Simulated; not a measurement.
# HfTi2O6: a closer look at a trial structure, part 2 of 2

The task, for HfTi2O6: locate the band edges and the effective masses and repeat the electronic structure at other levels of theory.

DFT PBE, scalar-relativistic, plane waves, PAW. Earlier steps stand in the parts before.

## (4) The same geometry with LDA

Contents of input.yaml:

```yaml
crystal:
  lattice:
    - [5.1767613615, -2.9049504387, 0.0333873398]
    - [5.1767613615, 2.9049504387, 0.0333873398]
    - [-0.0522312315, 0.0, 6.4759823413]
  atoms:
    - { symbol: Hf, position: [0.4986666111, 0.5013333889, 0.0] }
    - { symbol: Ti, position: [0.0005688423, 0.4993681768, 0.3376237048] }
    - { symbol: Ti, position: [0.5006318232, 0.9994311577, 0.6623762952] }
    - { symbol: O, position: [0.7994466881, 0.4228164424, 0.1751063606] }
    - { symbol: O, position: [0.7839799681, 0.7790554435, 0.5023426904] }
    - { symbol: O, position: [0.420504726, 0.801926773, 0.8253064667] }
    - { symbol: O, position: [0.5771835576, 0.2005533119, 0.8248936394] }
    - { symbol: O, position: [0.2209445565, 0.2160200319, 0.4976573096] }
    - { symbol: O, position: [0.198073227, 0.579495274, 0.1746935333] }
basis:
  ecutwfc: 420
kpoints:
  mp_grid: { grid: [6, 6, 4] }
  band_path:
    path:
      - [[0.0, 0.0, 0.0], [-0.32871985, 0.32871985, 0.0]]
      - [[-0.67128015, -0.32871985, 0.0], [-0.5, -0.5, 0.0], [0.0, 0.0, 0.0], [-0.5, -0.5, 0.5], [-0.67148351, -0.32851649, 0.5]]
      - [[-0.32851649, 0.32851649, 0.5], [0.0, 0.0, 0.5], [0.0, 0.0, 0.0]]
      - [[-0.5, 0.0, 0.5], [0.0, 0.0, 0.0], [-0.5, 0.0, 0.0]]
    npoints: 14
hamiltonian:
  xc: lda
scf:
  occupations: { method: gaussian, width: 0.02 }
  n_extra_bands: 22
output:
  forces: true
  stress: true
  eigenvalues: true
  populations: true
  dos: { projected: true, de: 0.02, nscf_kmesh: { grid: [9, 9, 6] } }
  bader: true
  write_density: true
  write_potential: true
  elf: true
  volumetric_format: npy
```

Launch:

```console
> dft run input.yaml --threads 4 --pin off --max-ram 8192MiB --backend cpu --events-out ev --progress --plain --runs-dir out
```

Standard output:

```text
Warning: RAYON_NUM_THREADS=4 ignored (pool sized by the plan → 4); use --threads N
scf.n_extra_bands = 22 over 43 filled bands (N_el = 86.0): the run solves 65 bands
Engine: dft, x86_64-unknown-linux-gnu
Pseudopotentials: kind: paw
Pseudopotential: Hf, paw, valence charge 26, recommended cutoff 420 eV (normal), Hf.paw
Pseudopotential: Ti, paw, valence charge 12, recommended cutoff 420 eV (normal), Ti.paw
Pseudopotential: O, paw, valence charge 6, recommended cutoff 420 eV (normal), O.paw
Functional definition: SPW92
  exchange = slater_x
  correlation = pw_c
Crystal: 9 atoms, lattice volume = 194.785 Å³
Basis set: ecut = 420 eV, 3805 PW (Γ)
Bands: 65, of which v1, the nominal top of the filled ones, is band 43 counted from 1 (42 counted from 0)
Symmetry: 2 space group operations
Space group: C2 (ITA 5), of the structure as read, at distance tolerance 5.8e-5 Å
k-points: 47 of 144 (time reversal used)
Non-local potential: Hf, projectors of the file, l = 0: 3, l = 1: 2, l = 2: 2, l = 3: 3
Non-local potential: Ti, projectors of the file, l = 0: 3, l = 1: 2, l = 2: 3, l = 3: 1
Non-local potential: O, projectors of the file, l = 0: 2, l = 1: 2, l = 2: 1
PAW form: soft (Blöchl's): semilocal exchange-correlation on the pseudo side does not see the compensation charge
PAW frozen core: Hf, regenerated for the run's functional, and the local potential with it (the file was generated under x = pbe(κ = 0.804, μ = 0.2195149727645171), c = pbe(β = 0.06672455060314922))
PAW frozen core: Ti, regenerated for the run's functional, and the local potential with it (the file was generated under x = pbe(κ = 0.804, μ = 0.2195149727645171), c = pbe(β = 0.06672455060314922))
PAW frozen core: O, regenerated for the run's functional, and the local potential with it (the file was generated under x = pbe(κ = 0.804, μ = 0.2195149727645171), c = pbe(β = 0.06672455060314922))
PAW one-centre angular grid: Hf, 590 points (default); XC on 64 Gauss nodes
PAW one-centre angular grid: Ti, 590 points (default); XC on 64 Gauss nodes
PAW one-centre angular grid: O, 110 points (default); XC on 64 Gauss nodes
Initial density: superposition of atomic densities (neutral atoms: chi_scale 0, normalization atom), corrected by the library's trained network
Initial wavefunctions: pseudopotential atomic-orbital guess
Functional: x = slater, c = lda
SCF iter   1: F=—  HF=-23720.825219 eV  |F-HF|=—  |Δ(HF+E_count)|=         —  Δρ=1.33e-2  dr2=3.67e-1  ethr=1.77e-3  ⟨swp⟩=6.0  Hψ=10508  notcnv=0  defer=466
preconditioner: auto → Resta (q_TF=auto, 2.381 Å⁻¹)  ε∞=3.5  [insulator: Δε(μ)=3.348 eV  Ē_g=13.203 eV  σ=0.020 eV  W_gap=1.00  n_scr=52 (ndim 8)  ℏωp=20.9 eV  f_vac=0.382  D(μ)=0.00/eV (n_scr^D=0)  ε∞_Penn≈3.5]
SCF iter   2: F=—  HF=-23720.780341 eV  |F-HF|=—  |Δ(HF+E_count)|=   4.49e-2  Δρ=9.32e-3  dr2=1.40e-1  ethr=4.27e-4  ⟨swp⟩=2.0  Hψ=4703  notcnv=0  defer=733
SCF iter   3: F=—  HF=-23720.753971 eV  |F-HF|=—  |Δ(HF+E_count)|=   2.64e-2  Δρ=1.90e-3  dr2=5.98e-3  ethr=1.62e-4  ⟨swp⟩=2.0  Hψ=3471  notcnv=0  defer=733
SCF iter   4: F=—  HF=-23720.752945 eV  |F-HF|=—  |Δ(HF+E_count)|=   1.03e-3  Δρ=6.90e-4  dr2=8.23e-4  ethr=6.96e-6  ⟨swp⟩=2.0  Hψ=3403  notcnv=0  defer=733
SCF iter   5: F=—  HF=-23720.752909 eV  |F-HF|=—  |Δ(HF+E_count)|=   3.58e-5  Δρ=2.63e-4  dr2=1.71e-4  ethr=9.57e-7  ⟨swp⟩=2.0  Hψ=3501  notcnv=0  defer=733
SCF iter   6: F=—  HF=-23720.752863 eV  |F-HF|=—  |Δ(HF+E_count)|=   4.66e-5  Δρ=9.78e-5  dr2=2.60e-5  ethr=1.99e-7  ⟨swp⟩=2.0  Hψ=3497  notcnv=0  defer=733
SCF iter   7: F=—  HF=-23720.752930 eV  |F-HF|=—  |Δ(HF+E_count)|=   6.75e-5  Δρ=4.17e-5  dr2=4.49e-6  ethr=3.02e-8  ⟨swp⟩=2.0  Hψ=3943  notcnv=0  defer=733
SCF iter   8: F=—  HF=-23720.752927 eV  |F-HF|=—  |Δ(HF+E_count)|=   2.93e-6  Δρ=3.92e-5  dr2=3.29e-6  ethr=5.22e-9  ⟨swp⟩=2.0  Hψ=4343  notcnv=0  defer=733
SCF iter   9: F=—  HF=-23720.752928 eV  |F-HF|=—  |Δ(HF+E_count)|=   3.49e-7  Δρ=7.99e-6  dr2=1.41e-7  ethr=3.83e-9  ⟨swp⟩=2.0  Hψ=3222  notcnv=0  defer=733
SCF iter  10: F=-23720.752928 eV  HF=-23720.752928 eV  |F-HF|=6.71e-9  |Δ(HF+E_count)|=   6.25e-9  Δρ=2.71e-6  dr2=1.34e-8  ethr=1.16e-10  ⟨swp⟩=15.1  Hψ=21066  notcnv=0
SCF 1 converged in 10 iterations: F = -23720.752928 eV  dr2 = 1.34e-8
NSCF: frozen V_eff on 130 k-points
NSCF: frozen V_eff on 140 k-points
SCF converged after 10 iterations
Free energy (F): -23720.752928 eV
Harris-Foulkes:  -23720.752928 eV  (|F-HF|=6.71e-9)
Internal energy: -23720.752928 eV  (E = F + TS)
E sigma→0 (E₀):  -23720.752928 eV
Fermi energy:    2.872494 eV
--- Per-component energies (eV) ---
  E_band       = -1170.832259
  E_kinetic    = 2004.016368
  E_local      = -15368.796506  (includes V_loc(G=0)·N_el)
  E_nonlocal   = -916.527991
  E_hartree    = 6658.156733
  E_xc         = -920.001447
  E_vxc        = -1061.572089  (∫ρ·V_xc dr)
  E_paw        = -9563.357547  (= ΣΔE_a)
  E_vpaw       = 855.710873  (= ΣTr[D̂ρ^β])
  E_aug_tail   = 0.015110  (compensation charges beyond the density's cutoff)
  E_ewald      = -5617.948319
  E_core_change = 3.690672  (= ΣΔE_core)
  E_smearing   = -0.000000  (= −TS)
  E_closure    = 0.000000  (closes the sum)
  Σ components = -23720.752928   (vs F -23720.752928, Δ=0.00e0)
--- Forces (eV/Å), atoms counted from 1 ---
  atom   1  Hf    -0.00000000    -0.00051831     0.00000000
  atom   2  Ti     0.00003998    -0.00122386    -0.00996854
  atom   3  Ti    -0.00003998    -0.00122386     0.00996854
  atom   4  O      0.13315316     0.26540077    -0.01048284
  atom   5  O     -0.25467791     0.00922994    -0.01326248
  atom   6  O      0.13219140    -0.27315116     0.01126803
  atom   7  O     -0.13315316     0.26540077     0.01048284
  atom   8  O      0.25467791     0.00922994     0.01326248
  atom   9  O     -0.13219140    -0.27315116    -0.01126803
  max |Σ_I F_I| component: 6.94e-6 eV/Å
--- Stress (GPa, compression-positive) ---
       -5.032942       0.000000       0.003066
        0.000000      -4.939797       0.000000
        0.003066       0.000000      -5.049559
  P = ⅓ Tr σ = -5.0074 GPa (-50.074 kbar)
--- Band table (eV; the first three rows and the last of 47) ---
  k-point 0: bands = ["-58.5256", "-53.6244", "-53.6196", "-30.3680", "-30.3336", "-30.3108", "-30.3032", "-30.2781", "-30.2527", "-27.4553", "-27.4477", "-27.4451", "-14.6779", "-14.1339", "-14.0651", "-13.9418", "-13.9394", "-13.8849", "-8.4509", "-8.4470", "-8.4458", "-8.4381", "-8.4305", "-8.4287", "-8.4283", "-1.8682", "-1.8238", "-1.7944", "-1.7718", "-1.6735", "-1.3607", "-1.3457", "-1.1966", "-1.1628", "-0.1983", "-0.1873", "0.0966", "0.0999", "0.1610", "0.3027", "0.7630", "0.7775", "0.9011", "4.6808", "5.2635", "5.5986", "5.8533", "5.8643", "5.9217", "6.2735", "6.5674", "6.7597", "7.5922", "7.6052", "8.3003", "8.5174", "9.3757", "9.4277", "9.6623", "10.1317", "11.2726", "11.7338", "12.3096", "12.3676", "12.7062"]
  k-point 1: bands = ["-58.5256", "-53.6244", "-53.6196", "-30.3679", "-30.3338", "-30.3105", "-30.3035", "-30.2779", "-30.2528", "-27.4553", "-27.4478", "-27.4451", "-14.6311", "-14.2850", "-13.9606", "-13.9468", "-13.9336", "-13.8858", "-8.4509", "-8.4470", "-8.4458", "-8.4381", "-8.4306", "-8.4288", "-8.4283", "-1.9059", "-1.7951", "-1.7824", "-1.7399", "-1.6980", "-1.4482", "-1.3300", "-1.2345", "-0.8728", "-0.3744", "-0.3727", "-0.0367", "-0.0319", "0.0820", "0.6557", "0.7731", "0.9418", "0.9833", "4.7918", "4.9935", "5.6909", "5.7479", "5.7703", "6.1257", "6.1728", "6.4136", "7.2871", "7.6569", "7.8335", "8.2552", "8.4853", "8.7648", "9.2029", "9.4080", "9.7651", "11.5071", "11.8697", "12.4936", "12.7132", "13.0059"]
  k-point 2: bands = ["-58.5256", "-53.6244", "-53.6196", "-30.3678", "-30.3341", "-30.3101", "-30.3039", "-30.2776", "-30.2529", "-27.4553", "-27.4479", "-27.4451", "-14.5441", "-14.4201", "-13.9491", "-13.9304", "-13.9121", "-13.8867", "-8.4509", "-8.4470", "-8.4458", "-8.4380", "-8.4307", "-8.4288", "-8.4283", "-1.9312", "-1.7805", "-1.7666", "-1.7297", "-1.6453", "-1.5955", "-1.3465", "-0.9542", "-0.8952", "-0.4613", "-0.4552", "-0.3444", "0.0448", "0.0460", "0.6203", "1.0130", "1.0336", "1.0641", "4.8036", "4.9268", "5.6211", "5.6416", "5.6594", "5.9082", "6.5639", "6.9189", "7.4219", "7.6391", "7.6511", "8.1088", "8.3660", "8.8241", "9.0237", "9.0261", "9.5532", "11.3591", "12.0625", "12.8734", "12.9677", "13.1244"]
  k-point 46: bands = ["-58.5256", "-53.6244", "-53.6196", "-30.3679", "-30.3340", "-30.3108", "-30.3024", "-30.2787", "-30.2527", "-27.4564", "-27.4469", "-27.4457", "-14.4242", "-14.3877", "-14.0521", "-13.9461", "-13.9360", "-13.9046", "-8.4504", "-8.4475", "-8.4462", "-8.4395", "-8.4300", "-8.4272", "-8.4247", "-1.9072", "-1.7760", "-1.6995", "-1.6705", "-1.5961", "-1.5616", "-0.9668", "-0.9306", "-0.7363", "-0.7104", "-0.4438", "-0.3826", "-0.1917", "0.1736", "0.2062", "0.6170", "0.7763", "0.8609", "4.9988", "5.3051", "5.9287", "5.9596", "6.1272", "6.4524", "6.5365", "7.3231", "7.5121", "7.5311", "8.1212", "8.1504", "8.5558", "8.6814", "8.8216", "8.8272", "9.4473", "9.6980", "10.4723", "11.5960", "12.0354", "12.1772"]
--- Löwdin populations: 9 sites ---
  site symbol       q [e]
     0     Hf     24.5578
     1     Ti     10.6808
     2     Ti     10.6808
     3      O      6.6308
     4      O      6.6280
     5      O      6.6308
     6      O      6.6308
     7      O      6.6280
     8      O      6.6308
  spilling = 0.003506 (of n_electrons = 86.000000)
--- Bader charges: 9 sites ---
  site symbol  charge [e]  shift [e]
     0     Hf      2.5080     0.0090
     1     Ti      2.1698     0.0093
     2     Ti      2.1698     0.0093
     3      O     -1.1622     0.0046
     4      O     -1.0996     0.0046
     5      O     -1.1621     0.0046
     6      O     -1.1622     0.0046
     7      O     -1.0996     0.0046
     8      O     -1.1621     0.0046
  estimated error of the sums over rays = 4.3e-4 e
```

It took 2.9 min on 4 threads of Intel Xeon at 2.50GHz (Skylake/Cascade Lake), shared host; peak memory 1.4 GiB.

By site:

```
atom  Löwdin electrons  Bader charge (e)  Bader volume (Å³)
 Hf1             24.56             +2.51               14.4
 Ti2             10.68             +2.17                9.3
 Ti3             10.68             +2.17                9.3
  O4              6.63             -1.16               21.8
  O5              6.63             -1.10               21.2
  O6              6.63             -1.16               21.8
  O7              6.63             -1.16               21.8
  O8              6.63             -1.10               21.2
  O9              6.63             -1.16               21.8
```

The Löwdin counts miss 0.30 of the 86 electrons, which the atomic orbitals do not span, so they are no charges.

From bands.tsv, the levels nearest the gap at the path's corners, in eV from the valence-band top:

```tsv
point	band 40	band 41	band 42	band 43	band 44	band 45	band 46	band 47
Γ	-0.76	-0.30	-0.29	-0.16	3.62	4.20	4.53	4.79
C	-0.86	-0.42	-0.40	-0.09	3.90	4.28	4.57	4.82
C2	-0.86	-0.42	-0.40	-0.09	3.90	4.28	4.57	4.82
Y2	-0.86	-0.84	-0.14	0.00	3.73	3.90	4.55	5.28
Γ	-0.76	-0.30	-0.29	-0.16	3.62	4.20	4.53	4.79
M2	-0.86	-0.45	-0.29	-0.20	3.93	4.24	4.86	4.90
D	-0.68	-0.60	-0.56	-0.31	4.40	4.42	4.65	4.91
D2	-0.68	-0.60	-0.56	-0.31	4.40	4.42	4.65	4.91
A	-0.44	-0.05	-0.03	0.00	3.74	3.86	4.56	4.58
Γ	-0.76	-0.30	-0.29	-0.16	3.62	4.20	4.53	4.79
L2	-0.74	-0.48	-0.35	-0.22	4.39	4.41	4.51	4.80
Γ	-0.76	-0.30	-0.29	-0.16	3.62	4.20	4.53	4.79
V2	-0.74	-0.71	-0.23	-0.07	4.14	4.20	4.30	4.73
```

Highest filled and lowest empty level along the path:

```
distance (1/Å)  highest filled (eV)  lowest empty (eV)
          0.00                -0.16               3.62
          0.20                -0.26               3.82
          0.41                -0.20               4.19
          0.61                -0.11               3.97
          0.74                -0.09               3.89
          0.84                -0.08               3.88
          0.95                -0.05               3.83
          1.05                -0.01               3.74
          1.21                -0.02               3.73
          1.38                -0.10               3.70
          1.56                -0.16               3.64
          1.74                -0.16               3.62
          1.97                -0.07               3.73
          2.19                -0.06               3.85
          2.41                -0.20               3.93
          2.54                -0.23               3.97
          2.65                -0.30               4.11
          2.76                -0.31               4.29
          2.84                -0.31               4.40
          3.04                -0.27               4.24
          3.24                -0.16               3.95
          3.44                -0.03               3.76
          3.62                -0.01               3.76
          3.75                -0.06               3.75
          3.89                -0.13               3.66
          4.03                -0.16               3.62
          4.20                -0.18               4.20
          4.42                -0.08               4.01
          4.65                -0.18               3.72
          4.86                -0.17               3.62
          5.04                -0.21               3.81
          5.22                -0.13               4.08
          5.39                -0.07               4.14
```

States per cell in windows of 1 eV, from dos.tsv and pdos.tsv (zero at the valence-band top):

| from | to | total | Hf 5d | Ti 3d | O 2p |
| --- | --- | --- | --- | --- | --- |
| -2 | -1 | 10.33 | 0.49 | 1.09 | 8.51 |
| -1 | 0 | 9.82 | 0.16 | 0.29 | 9.19 |
| 0 | 1 | 0.02 | 0.00 | 0.00 | 0.02 |
| 1 | 2 | 0.00 | 0.00 | 0.00 | 0.00 |
| 2 | 3 | 0.00 | 0.00 | 0.00 | 0.00 |
| 3 | 4 | 1.27 | 0.09 | 1.05 | 0.09 |
| 4 | 5 | 7.25 | 0.63 | 5.20 | 0.79 |
| 5 | 6 | 7.02 | 0.59 | 4.04 | 1.08 |
| 6 | 7 | 6.44 | 0.71 | 2.88 | 1.34 |
| 7 | 8 | 8.34 | 3.33 | 1.14 | 1.77 |
| 8 | 9 | 3.99 | 1.33 | 0.36 | 0.61 |

Below -2 eV lie 66 or so more states.

Axes a, b and c in the maps are those of this run's conventional cell (a, b, c = 10.354, 5.810, 6.476 Å).

Density in a lattice plane of the grid's cell (edges 10.35 and 6.48 Å, at 0.001 of the third edge), which holds Hf and O.

Values in e/Å³, 8 rows by 12 columns:
```
 0.01  0.01  0.01  0.02  0.11  0.36  2.17  0.36  0.11  0.02  0.01  0.01
 0.00  0.01  0.03  0.04  0.09  0.12  0.06  0.12  0.09  0.04  0.03  0.01
 0.00  0.02  0.31  0.53  0.07  0.02  0.01  0.02  0.07  0.60  0.35  0.02
 0.00  0.05  2.65  5.37  0.15  0.01  0.00  0.01  0.15  5.37  2.65  0.05
 0.00  0.02  0.35  0.60  0.07  0.02  0.01  0.02  0.07  0.53  0.31  0.02
 0.00  0.01  0.03  0.04  0.09  0.12  0.06  0.12  0.09  0.04  0.03  0.01
 0.01  0.01  0.01  0.02  0.11  0.36  2.17  0.36  0.11  0.02  0.01  0.01
 0.00  0.01  0.01  0.01  0.06  1.79 35.41  1.79  0.06  0.01  0.01  0.01
```
Columns run along the first of these edges and rows up along the second, over one cell in 12 and 8 even steps from the bottom left corner. Atoms in the plane (fractional): Hf at (0.50, 0.00), O at (0.78, 0.50), O at (0.22, 0.50).

ELF in the same plane.

Ten even steps from ' ' (0.00) to '@' (0.84):
```
              ..::::::%%@@%%::::::..            
              ::++**--......--**++::            
                --++++..  ..++++--              
      ::++**==::  ....      ....  ::++**++::    
    ::**@@@@@@%%--              --%%@@@@@@**::  
    --%%@@--##@@**..          ..**@@##--@@%%--  
    ::**@@@@@@%%--              --%%@@@@@@**::  
      ::++**++::  ....      ....  ::==**++::    
                --++++..  ..++++--              
              ::++**--......--**++::            
              ..::::::%%@@%%::::::..            
                    ++@@@@@@++                  
```
Columns run along the first of these edges and rows up along the second, over one cell in 24 and 12 even steps from the bottom left corner. Atoms in the plane (fractional): Hf at (0.50, 0.00), O at (0.78, 0.50), O at (0.22, 0.50).

Both are smooth fields of the valence electrons: close to the nuclei they are not physical.

Maxima of ELF outside the ion cores: 0.84 beside O, off the lines to its neighbours, 0.6 Å from O; 0.84 in the shell around O, 0.6 Å from O.

## (5) Variant: mixing.algorithm msr1, mixing.beta 0.2, mixing.ndim 16, accuracy high, ecutwfc left out

Contents of input.yaml:

```yaml
crystal:
  lattice:
    - [5.1767613615, -2.9049504387, 0.0333873398]
    - [5.1767613615, 2.9049504387, 0.0333873398]
    - [-0.0522312315, 0.0, 6.4759823413]
  atoms:
    - { symbol: Hf, position: [0.4986666111, 0.5013333889, 0.0] }
    - { symbol: Ti, position: [0.0005688423, 0.4993681768, 0.3376237048] }
    - { symbol: Ti, position: [0.5006318232, 0.9994311577, 0.6623762952] }
    - { symbol: O, position: [0.7994466881, 0.4228164424, 0.1751063606] }
    - { symbol: O, position: [0.7839799681, 0.7790554435, 0.5023426904] }
    - { symbol: O, position: [0.420504726, 0.801926773, 0.8253064667] }
    - { symbol: O, position: [0.5771835576, 0.2005533119, 0.8248936394] }
    - { symbol: O, position: [0.2209445565, 0.2160200319, 0.4976573096] }
    - { symbol: O, position: [0.198073227, 0.579495274, 0.1746935333] }
kpoints:
  mp_grid: { grid: [6, 6, 4] }
hamiltonian:
  xc: lda
scf:
  occupations: { method: gaussian, width: 0.02 }
  mixing: { algorithm: msr1, beta: 0.2, ndim: 16 }
output:
  forces: true
  eigenvalues: true
  stress: true
accuracy: high
```

Launch:

```console
> dft run input.yaml --threads 4 --pin off --max-ram 8192MiB --backend cpu --events-out ev --progress --plain --runs-dir out
```

Standard output, cut to the lines that bear on the results:

```text
Warning: RAYON_NUM_THREADS=4 ignored (pool sized by the plan → 4); use --threads N
[...]
[... 5 set-up lines as earlier in the session ...]
[...]
Crystal: 9 atoms, lattice volume = 194.785 Å³
Basis set: ecut = 420 eV, 3805 PW (Γ)
Bands: 52, of which v1, the nominal top of the filled ones, is band 43 counted from 1 (42 counted from 0)
[... 2 set-up lines as earlier in the session ...]
k-points: 47 of 144 (time reversal used)
[...]
SCF iter   1: F=—  HF=-23720.827524 eV  |F-HF|=—  |Δ(HF+E_count)|=         —  Δρ=1.34e-2  dr2=3.71e-1  ethr=1.77e-3  ⟨swp⟩=6.7  Hψ=9143  notcnv=0
[...]
SCF iter  13: F=-23720.752929 eV  HF=-23720.752929 eV  |F-HF|=1.46e-11  |Δ(HF+E_count)|=  2.29e-10  Δρ=1.05e-7  dr2=3.01e-11  ethr=1.00e-12  ⟨swp⟩=4.0  Hψ=7986  notcnv=0
[...]
SCF converged after 13 iterations
Free energy (F): -23720.752929 eV
[...]
E sigma→0 (E₀):  -23720.752929 eV
Fermi energy:    2.872491 eV
[...]
--- Forces (eV/Å), atoms counted from 1 ---
  atom   1  Hf    -0.00000000    -0.00051253     0.00000000
  atom   2  Ti     0.00004083    -0.00122394    -0.00995486
  atom   3  Ti    -0.00004083    -0.00122394     0.00995486
  atom   4  O      0.13313029     0.26541524    -0.01046799
  atom   5  O     -0.25466961     0.00922943    -0.01323618
  atom   6  O      0.13216815    -0.27316390     0.01125050
  atom   7  O     -0.13313029     0.26541524     0.01046799
  atom   8  O      0.25466961     0.00922943     0.01323618
[...]
--- Stress (GPa, compression-positive) ---
       -5.032983       0.000000       0.003069
        0.000000      -4.939794       0.000000
        0.003069       0.000000      -5.049566
  P = ⅓ Tr σ = -5.0074 GPa (-50.074 kbar)
--- Band table (eV; the first three rows and the last of 47) ---
[...]
```

Run time: 26 s. Hardware: 4 threads of Intel Xeon at 2.50GHz (Skylake/Cascade Lake), shared host; peak memory 0.73 GiB.

| run | ending | energy change | pressure (GPa) | gap (eV) | force (eV/Å) | cycles | time |
| --- | --- | --- | --- | --- | --- | --- | --- |
| step 4 | converged | 0 | -5.0 | 3.62 | 0.30 | 10 | 2.9 min |
| variant | converged | 0.0 meV/atom | -5.0 | 3.62 | 0.30 | 13 | 26 s |

Changing the mixing and accuracy level leaves the energy as it was (0.0 meV/atom).

## (6) The levels side by side

```csv
level,gap (eV),pressure (GPa),CPU time,against the first
PBE,3.71,0.0,10 min,× 1
LDA,3.62,-5.0,11 min,× 1.1
```

All at the geometry relaxed with the first.

## (7) Outcome

The summary covers parts 1 to 2.

```
                                     quantity                                         value
                            gap over the zone                             3.71 eV, indirect
valence top, conduction bottom (fractional k)  (0.000, 0.000, 0.500), (0.000, 0.000, 0.000)
                                  hole masses  1.19 to 2.75 m0 along the directions sampled
                              electron masses  0.71 to 2.57 m0 along the directions sampled
                                    gap (LDA)                 3.62 eV, indirect on the path
                          Bader charges (LDA)        Hf +2.51, Ti +2.17, O -1.16 to -1.10 e
```

What this shows: The curvatures give 0.71 to 2.57 m0 for electrons and 1.19 to 2.75 m0 for holes. These cover the sampled directions only. The gap runs from 3.62 eV with LDA to 3.71 eV with PBE. At this fixed cell LDA gives -5.0 GPa, so it would relax to a smaller volume. Spin-orbit coupling is left out, which matters for the bands of Hf.
